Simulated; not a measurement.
# C2H7NOSi (SMILES N[Si]1(O)CC1): BLYP/def2-SVP

What is the energy change on altering one bond length of C2H7NOSi at BLYP/def2-SVP? 

Program for the calculation: unnamed code.

72 further runs of the same task are left out: 72 set aside as unsound or not needed. Runs told in other sessions of the task aren't counted.

## (1) The system as given

The species is C2H7NOSi (12 atoms), meant as a singlet with charge 0. As SMILES, `N[Si]1(O)CC1`. The shape is that of a PBE0-D4/def2-TZVP optimisation. This is one conformer, not always the lowest.

Bond lengths: N1–Si2 1.705 Å, Si2–O3 1.639 Å, Si2–C4 1.816 Å, Si2–C5 1.818 Å, C4–C5 1.595 Å, N1–H6 1.007 Å, N1–H7 1.006 Å, O3–H8 0.959 Å, C4–H9 1.086 Å, C4–H10 1.086 Å, C5–H11 1.087 Å, C5–H12 1.086 Å. Some angles: N1–Si2–O3 110.6°, N1–Si2–C4 126.8°, N1–Si2–C5 119.0°, O3–Si2–C4 115.3°, O3–Si2–C5 122.1°, C4–Si2–C5 52.1°, Si2–C4–C5 64.0°, Si2–C5–C4 63.9°, Si2–N1–H6 121.3°, Si2–N1–H7 119.6°.

## (2) The energy at BLYP/def2-SVP

molecule.yaml

```yaml
crystal:
  periodic: [false, false, false]
  atoms:
    - symbol: N
      position_ang: [-1.526600, -0.226600, 1.088800]
    - symbol: Si
      position_ang: [0.054700, -0.215700, 0.451700]
    - symbol: O
      position_ang: [1.088500, -0.992400, 1.459500]
    - symbol: C
      position_ang: [0.802600, 1.075400, -0.583000]
    - symbol: C
      position_ang: [0.278500, -0.220100, -1.352700]
    - symbol: H
      position_ang: [-1.738500, 0.210300, 1.971300]
    - symbol: H
      position_ang: [-2.314600, -0.202800, 0.463100]
    - symbol: H
      position_ang: [0.770000, -1.825800, 1.812300]
    - symbol: H
      position_ang: [0.262900, 1.988900, -0.815300]
    - symbol: H
      position_ang: [1.878900, 1.218600, -0.612900]
    - symbol: H
      position_ang: [-0.543500, -0.047500, -2.042300]
    - symbol: H
      position_ang: [1.064100, -0.817500, -1.806500]
basis:
  gaussian:
    orbitals: def2-SVP
hamiltonian:
  xc: {name: BLYP}
accuracy: high
output: {orbitals: {seedname: orbitals}}
```

Started as:

```
$ dft run molecule.yaml --threads 1 --pin off --max-ram 2610MiB --events-out events.jsonl --progress --plain --runs-dir runs
```

What it wrote:

```text
Warning: RAYON_NUM_THREADS=1 ignored (pool sized by the plan → 1); use --threads N
Functional definition: BLYP
  name "BLYP"
  parameter beta = 0.0042
  parameter a = 0.04918
  parameter b = 0.132
  parameter c = 0.2533
  parameter d = 0.349
  exchange = b88_x(beta = beta)
  correlation = lyp_c(a = a, b = b, c = c, d = d)
2571 factors; integrals over basis functions are off by at most 5.9e-9 eV
mean field evaluation 1: about -13572.0546 eV, gradient 1.0e2 eV
mean field evaluation 2: about -13528.7047 eV, gradient 1.6e2 eV
mean field evaluation 4: about -13594.0278 eV, gradient 8.9e0 eV
mean field evaluation 8: about -13594.1760 eV, gradient 2.9e-1 eV
mean field evaluation 16: about -13594.1762 eV, gradient 3.0e-5 eV
mean field -13594.17620779 eV, -499.5767611726 hartree, gradient 1.7e-8 eV, S^2 0.000000; 0 other end points of the search recorded, 0 dependent functions left out
reference -13594.17626834 eV, -499.5767633980 hartree; 24, 24 occupied and 85, 85 virtual orbitals, 2571 factors
Total energy: -13594.17626834 eV, -499.5767633980 hartree
```

Wall time 12 s (1 thread of Arm Neoverse V1, shared host); peak memory 0.33 GiB.

## (3) The distorted shape, same level

run.yaml

```yaml
crystal:
  periodic: [false, false, false]
  atoms:
    - {symbol: "N", position_ang: [-1.463040, -0.357649, 0.824093]}
    - {symbol: Si, position_ang: [0.118260, -0.346749, 0.186993]}
    - {symbol: O, position_ang: [1.152060, -1.123449, 1.194793]}
    - {symbol: C, position_ang: [0.866160, 0.944351, -0.847707]}
    - {symbol: C, position_ang: [0.342060, -0.351149, -1.617407]}
    - {symbol: H, position_ang: [-1.738500, 0.210300, 1.971300]}
    - {symbol: H, position_ang: [-2.251040, -0.333849, 0.198393]}
    - {symbol: H, position_ang: [0.833560, -1.956849, 1.547593]}
    - {symbol: H, position_ang: [0.326460, 1.857851, -1.080007]}
    - {symbol: H, position_ang: [1.942460, 1.087551, -0.877607]}
    - {symbol: H, position_ang: [-0.479940, -0.178549, -2.307007]}
    - {symbol: H, position_ang: [1.127660, -0.948549, -2.071207]}
basis:
  gaussian: {orbitals: def2-SVP}
magnetization: {spin_polarized: false}
hamiltonian: {xc: {name: BLYP}}
accuracy: high
output: {orbitals: {seedname: orbitals}}
```

Started as:

```
$ dft run run.yaml --threads 1 --pin off --max-ram 2610MiB --events-out events.jsonl --progress --plain --runs-dir runs
```

What it wrote:

```text
Warning: RAYON_NUM_THREADS=1 ignored (pool sized by the plan → 1); use --threads N
Functional definition: BLYP
  name "BLYP"
  parameter beta = 0.0042
  parameter a = 0.04918
  parameter b = 0.132
  parameter c = 0.2533
  parameter d = 0.349
  exchange = b88_x(beta = beta)
  correlation = lyp_c(a = a, b = b, c = c, d = d)
2571 factors; integrals over basis functions are off by at most 7.9e-9 eV
mean field evaluation 1: about -13570.8459 eV, gradient 1.0e2 eV
mean field evaluation 2: about -13519.2944 eV, gradient 1.7e2 eV
mean field evaluation 4: about -13593.0383 eV, gradient 8.1e0 eV
mean field evaluation 8: about -13593.1982 eV, gradient 6.6e-1 eV
mean field evaluation 16: about -13593.1994 eV, gradient 3.1e-5 eV
mean field -13593.19938461 eV, -499.5408635830 hartree, gradient 6.5e-8 eV, S^2 0.000000; 0 other end points of the search recorded, 0 dependent functions left out
reference -13593.19944754 eV, -499.5408658954 hartree; 24, 24 occupied and 85, 85 virtual orbitals, 2571 factors
Total energy: -13593.19944754 eV, -499.5408658954 hartree
```

Wall time 12 s (1 thread of Arm Neoverse V1, shared host); peak memory 0.33 GiB.

## (4) Results

At BLYP/def2-SVP:

| quantity | value |
| --- | --- |
| first shape: total energy | -499.57676 Eh |
| first shape: HOMO energy | -4.82 eV |
| first shape: LUMO energy | 0.25 eV |
| first shape: HOMO–LUMO gap | 5.08 eV |
| distorted shape: total energy | -499.54087 Eh |
| distorted shape: HOMO energy | -4.84 eV |
| distorted shape: LUMO energy | -0.86 eV |
| distorted shape: HOMO–LUMO gap | 3.97 eV |
| energy change with the N1–H6 bond stretched from 1.007 to 1.309 Å | 0.977 eV |

With the N1–H6 bond stretched from 1.007 to 1.309 Å the energy rises by 0.98 eV (94.2 kJ/mol). The first shape isn't relaxed at this level, so the change isn't measured from a minimum.
